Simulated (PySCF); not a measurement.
# CHI3 (iodoform): levels of theory compared

Wanted: a comparison of 6 runs (HF/STO-3G, HF/def2-SVP, PBE0/def2-SVP, B2PLYP/def2-TZVP, PBE0/6-311G**, MP2/STO-3G) of CHI3 (iodoform). 

The calculation is run with PySCF 2.14.0.

1 further run of the same task is left out (set aside as unsound or not needed).

### 1 The structure to begin with

CHI3: 5 atoms, total charge 0, spin state singlet. SMILES: `IC(I)I`. Geometry: relaxed at PBE0-D4/def2-TZVP.

Bond lengths: I1–C2 2.129 Å, C2–I3 2.129 Å, C2–I4 2.129 Å, C2–H5 1.083 Å. Angles: I1–C2–I3 112.7°, I1–C2–I4 112.7°, I3–C2–I4 112.7°, I1–C2–H5 106.0°, I3–C2–H5 106.0°, I4–C2–H5 106.0°.

### 2 Energy and gradient at HF/STO-3G (run 1)

Input file job.py:

```python
from pyscf import gto, scf

molecule = gto.Mole()
molecule.atom = '''
I     -1.304289     2.603627     2.683449
C      0.117730     0.151480    -0.171663
I      2.937164    -2.365106     1.208329
I     -2.804580    -1.745994    -2.183276
H      1.053938     1.355992    -1.536839
'''
molecule.spin = 0
molecule.basis = 'sto-3g'
molecule.unit = 'bohr'
molecule.verbose = 4
molecule.max_memory = 1860
molecule.build()

hf = scf.RHF(molecule)
hf.conv_tol = 1e-10
hf.kernel()
if not hf.converged:
    hf = hf.newton().run(hf.mo_coeff, hf.mo_occ)

energy = hf.e_tot
print('Final energy', energy)
grad = hf.nuc_grad_method().kernel()
hf.analyze()
```

On the command line:

```sh
$ OMP_NUM_THREADS=1 python job.py
```

What it wrote:

```text
PySCF version 2.14.0

[INPUT] num. atoms = 5
[INPUT] num. electrons = 166
[INPUT] charge = 0
[INPUT] spin (= nelec alpha-beta = 2S) = 0
[INPUT] symmetry False subgroup None
[INPUT] Mole.unit = bohr
[INPUT] Symbol           X                Y                Z      unit          X                Y                Z       unit  Magmom
[INPUT]  1 I     -0.690200015254   1.377780074136   1.420020057466 AA   -1.304289000000   2.603627000000   2.683449000000 Bohr   0.0
[INPUT]  2 C      0.062300033042   0.080159763910  -0.090840147558 AA    0.117730000000   0.151480000000  -0.171663000000 Bohr   0.0
[INPUT]  3 I      1.554280253535  -1.251560196610   0.639420170094 AA    2.937164000000  -2.365106000000   1.208329000000 Bohr   0.0
[INPUT]  4 I     -1.484119822202  -0.923940235203  -1.155339904349 AA   -2.804580000000  -1.745994000000  -2.183276000000 Bohr   0.0
[INPUT]  5 H      0.557719971323   0.717560064590  -0.813260175653 AA    1.053938000000   1.355992000000  -1.536839000000 Bohr   0.0

[... 60 lines left out ...]
One-electron Energy =               -31429.129706969888502
[... 10 lines left out ...]
MO #6   energy= -177.192662961819  occ= 2
[... 8 lines left out ...]
MO #15  energy= -168.474329877614  occ= 2
[... 8 lines left out ...]
MO #24  energy= -32.5724314189136  occ= 2
[... 8 lines left out ...]
MO #33  energy= -23.3920052316727  occ= 2
[... 8 lines left out ...]
MO #42  energy= -23.3882013029747  occ= 2
[... 8 lines left out ...]
MO #51  energy= -5.17626921256664  occ= 2
[... 8 lines left out ...]
MO #60  energy= -1.99278071157436  occ= 2
[... 8 lines left out ...]
MO #69  energy= -1.97789583743446  occ= 2
[... 8 lines left out ...]
MO #78  energy= -0.313960943361785 occ= 2
[... 8 lines left out ...]
MO #87  energy= 0.648073651084893  occ= 0
[... 56 lines left out ...]
pop of  2 I 4dxy          1.99924
pop of  2 I 4dyz          1.99981
pop of  2 I 4dz^2         1.99984
pop of  2 I 4dxz          1.99975
pop of  2 I 4dx2-y2       1.99994
pop of  3 I 1s            2.00000
pop of  3 I 2s            2.00000
pop of  3 I 3s            1.99997
pop of  3 I 4s            1.99999
pop of  3 I 5s            1.91151
pop of  3 I 2px           2.00000
pop of  3 I 2py           2.00000
pop of  3 I 2pz           2.00000
pop of  3 I 3px           1.99998
pop of  3 I 3py           1.99999
pop of  3 I 3pz           1.99999
pop of  3 I 4px           1.99990
pop of  3 I 4py           1.99996
pop of  3 I 4pz           1.99995
pop of  3 I 5px           1.50267
pop of  3 I 5py           1.78993
pop of  3 I 5pz           1.74138
pop of  3 I 3dxy          2.00000
pop of  3 I 3dyz          2.00000
pop of  3 I 3dz^2         2.00000
pop of  3 I 3dxz          2.00000
pop of  3 I 3dx2-y2       2.00000
pop of  3 I 4dxy          1.99953
pop of  3 I 4dyz          1.99977
pop of  3 I 4dz^2         1.99995
pop of  3 I 4dxz          1.99947
pop of  3 I 4dx2-y2       1.99987
pop of  4 H 1s            0.93714
 ** Mulliken atomic charges  **
charge of    0I =      0.05622
charge of    1C =     -0.23151
charge of    2I =      0.05622
charge of    3I =      0.05621
charge of    4H =      0.06286
Dipole moment(X, Y, Z, Debye):  0.52544,  0.67600, -0.76611
```

Run time: 37 s. Hardware: 1 thread of Intel Xeon at 2.50GHz (Skylake/Cascade Lake), shared host; peak memory 0.17 GiB.

### 3 Energy and gradient at HF/def2-SVP (core potential) (run 2)

Input file calc.py:

```python
import pyscf.grad
from pyscf import gto

mol = gto.Mole()
mol.atom = '''
I       -0.690200       1.377780       1.420020
C        0.062300       0.080160      -0.090840
I        1.554280      -1.251560       0.639420
I       -1.484120      -0.923940      -1.155340
H        0.557720       0.717560      -0.813260
'''
mol.basis = 'def2-svp'
mol.max_memory = 1860
mol.ecp = {'I': 'def2-svp'}
mol.verbose = 4
mol.build()

myscf = mol.RHF()
myscf.conv_tol = 1e-10
myscf.kernel()
if not myscf.converged:
    myscf = myscf.newton().run(myscf.mo_coeff, myscf.mo_occ)

etot = myscf.e_tot
print('Final energy', etot)
grad = myscf.Gradients().kernel()
dip = myscf.dip_moment()
pop, q = myscf.mulliken_pop()
```

On the command line:

```sh
$ OMP_NUM_THREADS=1 python calc.py
```

What it wrote:

```text
PySCF version 2.14.0

[INPUT] num. atoms = 5
[INPUT] num. electrons = 82
[INPUT] charge = 0
[INPUT] spin (= nelec alpha-beta = 2S) = 0
[INPUT] symmetry False subgroup None
[INPUT] Mole.unit = angstrom
[INPUT] Symbol           X                Y                Z      unit          X                Y                Z       unit  Magmom
[INPUT]  1 I     -0.690200000000   1.377780000000   1.420020000000 AA   -1.304288971175   2.603626859903   2.683448891405 Bohr   0.0
[INPUT]  2 C      0.062300000000   0.080160000000  -0.090840000000 AA    0.117729937560   0.151480446145  -0.171662721155 Bohr   0.0
[INPUT]  3 I      1.554280000000  -1.251560000000   0.639420000000 AA    2.937163520889  -2.365105628461   1.208328678569 Bohr   0.0
[INPUT]  4 I     -1.484120000000  -0.923940000000  -1.155340000000 AA   -2.804580335989  -1.745993555531  -2.183276180755 Bohr   0.0
[INPUT]  5 H      0.557720000000   0.717560000000  -0.813260000000 AA    1.053938054192   1.355991877943  -1.536838668064 Bohr   0.0

[... 50 lines left out ...]
converged SCF energy = -928.334737655165
Final energy -928.3347376551653
[... 11 lines left out ...]
Dipole moment(X, Y, Z, Debye):  0.30370,  0.39070, -0.44278
[... 64 lines left out ...]
pop of  2 I 5dz^2         0.04021
pop of  2 I 5dxz          0.04348
pop of  2 I 5dx2-y2       0.03921
pop of  3 I 4s            1.82634
pop of  3 I 5s            0.21976
pop of  3 I 6s            1.22462
pop of  3 I 7s            0.68711
pop of  3 I 4px           0.98235
pop of  3 I 4py           0.97379
pop of  3 I 4pz           0.97549
pop of  3 I 5px           1.03371
pop of  3 I 5py           1.04490
pop of  3 I 5pz           1.04271
pop of  3 I 6px           0.77308
pop of  3 I 6py           0.89197
pop of  3 I 6pz           0.86717
pop of  3 I 7px           0.63432
pop of  3 I 7py           0.84120
pop of  3 I 7pz           0.80605
pop of  3 I 4dxy          1.96523
pop of  3 I 4dyz          1.96520
pop of  3 I 4dz^2         1.96516
pop of  3 I 4dxz          1.96527
pop of  3 I 4dx2-y2       1.96514
pop of  3 I 5dxy          0.05084
pop of  3 I 5dyz          0.04297
pop of  3 I 5dz^2         0.03796
pop of  3 I 5dxz          0.05142
pop of  3 I 5dx2-y2       0.04038
pop of  4 H 1s            0.72753
pop of  4 H 2s            0.05375
pop of  4 H 2px           0.00637
pop of  4 H 2py           0.00876
pop of  4 H 2pz           0.01048
 ** Mulliken atomic charges  **
charge of    0I =      0.12587
charge of    1C =     -0.57070
charge of    2I =      0.12587
charge of    3I =      0.12586
charge of    4H =      0.19311
```

It took 44 s on 1 thread of Intel Xeon at 2.50GHz (Skylake/Cascade Lake), shared host; peak memory 0.2 GiB.

Run 3 isn't shown in full; the table further down has it.

### 4 The energy at B2PLYP/def2-TZVP (core potential) (run 4)

Input file calc.py:

```python
from pyscf import gto, dft, mp

mol = gto.M(
    atom='''
I       -0.690200       1.377780       1.420020
C        0.062300       0.080160      -0.090840
I        1.554280      -1.251560       0.639420
I       -1.484120      -0.923940      -1.155340
H        0.557720       0.717560      -0.813260
''',
    max_memory=1860,
    basis='def2-tzvp',
    verbose=4,
    ecp={'I': 'def2-svp'},
)

calc0 = dft.RKS(mol, xc='0.53*HF + 0.47*B88, 0.73*LYP')
calc0.grids.level = 5
calc0.conv_tol = 1e-10
calc0.kernel()
if not calc0.converged:
    calc0 = calc0.newton().run(calc0.mo_coeff, calc0.mo_occ)

pt = mp.MP2(calc0, frozen=13).run()
e_final = calc0.e_tot + 0.27 * pt.e_corr
print('PT2 part  %.8f' % (0.27 * pt.e_corr))
print('E = %.10f Eh' % e_final)
dip = calc0.dip_moment()
pop, q = calc0.mulliken_pop()
```

On the command line:

```sh
$ OMP_NUM_THREADS=1 python calc.py
```

What it wrote:

```text
PySCF version 2.14.0

[INPUT] num. atoms = 5
[INPUT] num. electrons = 82
[INPUT] charge = 0
[INPUT] spin (= nelec alpha-beta = 2S) = 0
[INPUT] symmetry False subgroup None
[INPUT] Mole.unit = angstrom
[INPUT] Symbol           X                Y                Z      unit          X                Y                Z       unit  Magmom
[INPUT]  1 I     -0.690200000000   1.377780000000   1.420020000000 AA   -1.304288971175   2.603626859903   2.683448891405 Bohr   0.0
[INPUT]  2 C      0.062300000000   0.080160000000  -0.090840000000 AA    0.117729937560   0.151480446145  -0.171662721155 Bohr   0.0
[INPUT]  3 I      1.554280000000  -1.251560000000   0.639420000000 AA    2.937163520889  -2.365105628461   1.208328678569 Bohr   0.0
[INPUT]  4 I     -1.484120000000  -0.923940000000  -1.155340000000 AA   -2.804580335989  -1.745993555531  -2.183276180755 Bohr   0.0
[INPUT]  5 H      0.557720000000   0.717560000000  -0.813260000000 AA    1.053938054192   1.355991877943  -1.536838668064 Bohr   0.0

[... 68 lines left out ...]
converged SCF energy = -930.76975987319
[... 10 lines left out ...]
Dipole moment(X, Y, Z, Debye):  0.28908,  0.37188, -0.42145
[... 154 lines left out ...]
pop of  3 I 4dyz          1.83991
pop of  3 I 4dz^2         1.83957
pop of  3 I 4dxz          1.83992
pop of  3 I 4dx2-y2       1.83950
pop of  3 I 5dxy          0.16083
pop of  3 I 5dyz          0.15913
pop of  3 I 5dz^2         0.15816
pop of  3 I 5dxz          0.16143
pop of  3 I 5dx2-y2       0.15913
pop of  3 I 6dxy          0.01484
pop of  3 I 6dyz          0.01233
pop of  3 I 6dz^2         0.00875
pop of  3 I 6dxz          0.01743
pop of  3 I 6dx2-y2       0.01158
pop of  3 I 4f-3          0.00242
pop of  3 I 4f-2          0.00370
pop of  3 I 4f-1          0.00089
pop of  3 I 4f+0          0.00145
pop of  3 I 4f+1          0.00158
pop of  3 I 4f+2          0.00184
pop of  3 I 4f+3          0.00133
pop of  3 I 5f-3          0.00008
pop of  3 I 5f-2          0.00013
pop of  3 I 5f-1          0.00002
pop of  3 I 5f+0          0.00005
pop of  3 I 5f+1          0.00004
pop of  3 I 5f+2          0.00005
pop of  3 I 5f+3          0.00003
pop of  4 H 1s            0.27142
pop of  4 H 2s            0.45478
pop of  4 H 3s            0.07288
pop of  4 H 2px           0.00692
pop of  4 H 2py           0.00841
pop of  4 H 2pz           0.00948
 ** Mulliken atomic charges  **
charge of    0I =      0.03197
charge of    1C =     -0.27200
charge of    2I =      0.03197
charge of    3I =      0.03196
charge of    4H =      0.17610
```

Wall time 3.4 min (1 thread of Intel Xeon at 2.50GHz (Skylake/Cascade Lake), shared host); peak memory 2.5 GiB.

Run 5 isn't shown in full; the table further down has it.

### 5 Energy and gradient at MP2/STO-3G (run 6)

Input file calc.py:

```python
import pyscf.grad
from pyscf import gto, mp

mol = gto.M(
    atom='''
I       -0.690200       1.377780       1.420020
C        0.062300       0.080160      -0.090840
I        1.554280      -1.251560       0.639420
I       -1.484120      -0.923940      -1.155340
H        0.557720       0.717560      -0.813260
''',
    max_memory=1860,
    basis='sto-3g',
    verbose=3,
    charge=0,
)

mf = mol.RHF()
mf.conv_tol = 1e-10
mf.kernel()
if not mf.converged:
    mf = mf.newton().run(mf.mo_coeff, mf.mo_occ)

pt = mp.MP2(mf, frozen=55).run()
e_tot = pt.e_tot
print(f'total energy: {e_tot:.8f} hartree')
grad = pt.Gradients().kernel()
dip = mf.dip_moment()
pop, q = mf.mulliken_pop()
```

On the command line:

```sh
$ OMP_NUM_THREADS=1 python calc.py
```

What it wrote:

```text
converged SCF energy = -20590.0450523525
E(RMP2) = -20590.1394536493  E_corr = -0.0944012967221227
E(SCS-RMP2) = -20590.1444088807  E_corr = -0.0993565281961853
total energy: -20590.13945365 hartree
--------------- RMP2 gradients ---------------
         x                y                z
0 I     0.0071377429    -0.0172407673    -0.0152281954
1 C     0.0050847310     0.0065395402    -0.0074086844
2 I    -0.0190405401     0.0134208958    -0.0061260520
3 I     0.0163963411     0.0095991947     0.0148022294
4 H    -0.0095782750    -0.0123188634     0.0139607024
----------------------------------------------
Dipole moment(X, Y, Z, Debye):  0.52544,  0.67600, -0.76611
 ** Mulliken pop  **
pop of  0 I 1s            2.00000
pop of  0 I 2s            1.99996
pop of  0 I 3s            1.99976
pop of  0 I 4s            2.00053
pop of  0 I 5s            1.92735
pop of  0 I 2px           2.00001
pop of  0 I 2py           2.00003
pop of  0 I 2pz           2.00003
pop of  0 I 3px           1.99981
pop of  0 I 3py           1.99943
pop of  0 I 3pz           1.99929
pop of  0 I 4px           1.99971
pop of  0 I 4py           1.99909
pop of  0 I 4pz           1.99888
pop of  0 I 5px           1.87472
pop of  0 I 5py           1.61503
pop of  0 I 5pz           1.51961
pop of  0 I 3dxy          1.99999
pop of  0 I 3dyz          1.99995
pop of  0 I 3dz^2         1.99999
pop of  0 I 3dxz          1.99998
pop of  0 I 3dx2-y2       1.99999
pop of  0 I 4dxy          1.99966
pop of  0 I 4dyz          1.99872
pop of  0 I 4dz^2         1.99978
pop of  0 I 4dxz          1.99954
pop of  0 I 4dx2-y2       1.99985
pop of  1 C 1s            1.99367
pop of  1 C 2s            1.38568
pop of  1 C 2px           0.96374
pop of  1 C 2py           0.97997
pop of  1 C 2pz           0.99164
pop of  2 I 1s            2.00000
pop of  2 I 2s            1.99996
pop of  2 I 3s            1.99976
pop of  2 I 4s            2.00053
pop of  2 I 5s            1.92735
pop of  2 I 2px           2.00004
pop of  2 I 2py           2.00003
pop of  2 I 2pz           2.00001
pop of  2 I 3px           1.99926
pop of  2 I 3py           1.99944
pop of  2 I 3pz           1.99983
pop of  2 I 4px           1.99882
pop of  2 I 4py           1.99912
pop of  2 I 4pz           1.99974
pop of  2 I 5px           1.49979
pop of  2 I 5py           1.62436
pop of  2 I 5pz           1.88521
pop of  2 I 3dxy          1.99995
pop of  2 I 3dyz          1.99999
pop of  2 I 3dz^2         1.99999
pop of  2 I 3dxz          1.99998
pop of  2 I 3dx2-y2       2.00000
pop of  2 I 4dxy          1.99869
pop of  2 I 4dyz          1.99967
pop of  2 I 4dz^2         1.99973
pop of  2 I 4dxz          1.99957
pop of  2 I 4dx2-y2       1.99990
pop of  3 I 1s            2.00000
pop of  3 I 2s            1.99996
pop of  3 I 3s            1.99976
pop of  3 I 4s            2.00053
pop of  3 I 5s            1.92735
pop of  3 I 2px           2.00004
pop of  3 I 2py           2.00002
pop of  3 I 2pz           2.00002
pop of  3 I 3px           1.99925
pop of  3 I 3py           1.99968
pop of  3 I 3pz           1.99961
pop of  3 I 4px           1.99881
pop of  3 I 4py           1.99950
pop of  3 I 4pz           1.99937
pop of  3 I 5px           1.48997
pop of  3 I 5py           1.78494
pop of  3 I 5pz           1.73446
pop of  3 I 3dxy          1.99997
pop of  3 I 3dyz          1.99998
pop of  3 I 3dz^2         2.00000
pop of  3 I 3dxz          1.99996
pop of  3 I 3dx2-y2       1.99999
pop of  3 I 4dxy          1.99919
pop of  3 I 4dyz          1.99960
pop of  3 I 4dz^2         1.99991
pop of  3 I 4dxz          1.99908
pop of  3 I 4dx2-y2       1.99977
pop of  4 H 1s            0.89316
 ** Mulliken atomic charges  **
charge of    0I =      0.06929
charge of    1C =     -0.31470
charge of    2I =      0.06929
charge of    3I =      0.06928
charge of    4H =      0.10684
```

Run time: 58 s. Hardware: 1 thread of Intel Xeon at 2.50GHz (Skylake/Cascade Lake), shared host; peak memory 0.7 GiB.

### 6 Overview of the runs

| run | level | core potential | integration grid | energy (Eh) | dipole moment (D) of the reference | HOMO energy (eV) | LUMO energy (eV) | wall time |
| --- | --- | --- | --- | --- | --- | --- | --- | --- |
| 1 | HF/STO-3G | – | – | -20590.045052 | 1.15 | -7.50 | 5.20 | 37 s |
| 2 | HF/def2-SVP (core potential) | def2-svp | – | -928.334738 | 0.66 | -9.68 | 0.76 | 44 s |
| 3 | PBE0/def2-SVP (core potential) | def2-svp | 5 | -931.745129 | 0.60 | -7.17 | -2.58 | 82 s |
| 4 | B2PLYP/def2-TZVP (core potential) | def2-svp | 5 | -931.293444 | 0.63 | -8.11 | -1.47 | 3.4 min |
| 5 | PBE0/6-311G** | – | 5 | -20795.959518 | 0.74 | -7.31 | -2.83 | 4.5 min |
| 6 | MP2/STO-3G | – | – | -20590.139454 | 1.15 | -7.50 | 5.20 | 58 s |

### 7 Summary of results

```
                                           quantity            value
                                run 6: total energy  -20590.13945 Eh
        run 6: dipole moment (Hartree–Fock density)           1.15 D
         run 6: HOMO energy (Hartree–Fock orbitals)         -7.50 eV
         run 6: LUMO energy (Hartree–Fock orbitals)          5.20 eV
       run 6: HOMO–LUMO gap (Hartree–Fock orbitals)         12.70 eV
run 6: correlation energy (55 core orbitals frozen)        -94.4 mEh
                    run 6: largest force on an atom       1.239 eV/Å
```

In words: Over runs 1, 2, 3, 4, 5 the dipole moment (its size) runs from 0.60 D (PBE0/def2-SVP) to 1.15 D (HF/STO-3G). The two ends differ in method and basis and core potential. Over runs 1, 2, 3, 4, 5 the HOMO–LUMO gap runs from 4.48 eV (PBE0/6-311G**) to 12.70 eV (HF/STO-3G). The two ends differ in method and basis. Totals of different functionals can't be ranked against each other. Some runs of one species differ in core potentials or relativity; totals across that change don't compare. In runs 1, 6 the basis is minimal, so the values are rough. In runs 1, 5, 6 relativity is left out where basis or elements ask for it. All runs together took 12 min, the longest 4.5 min.
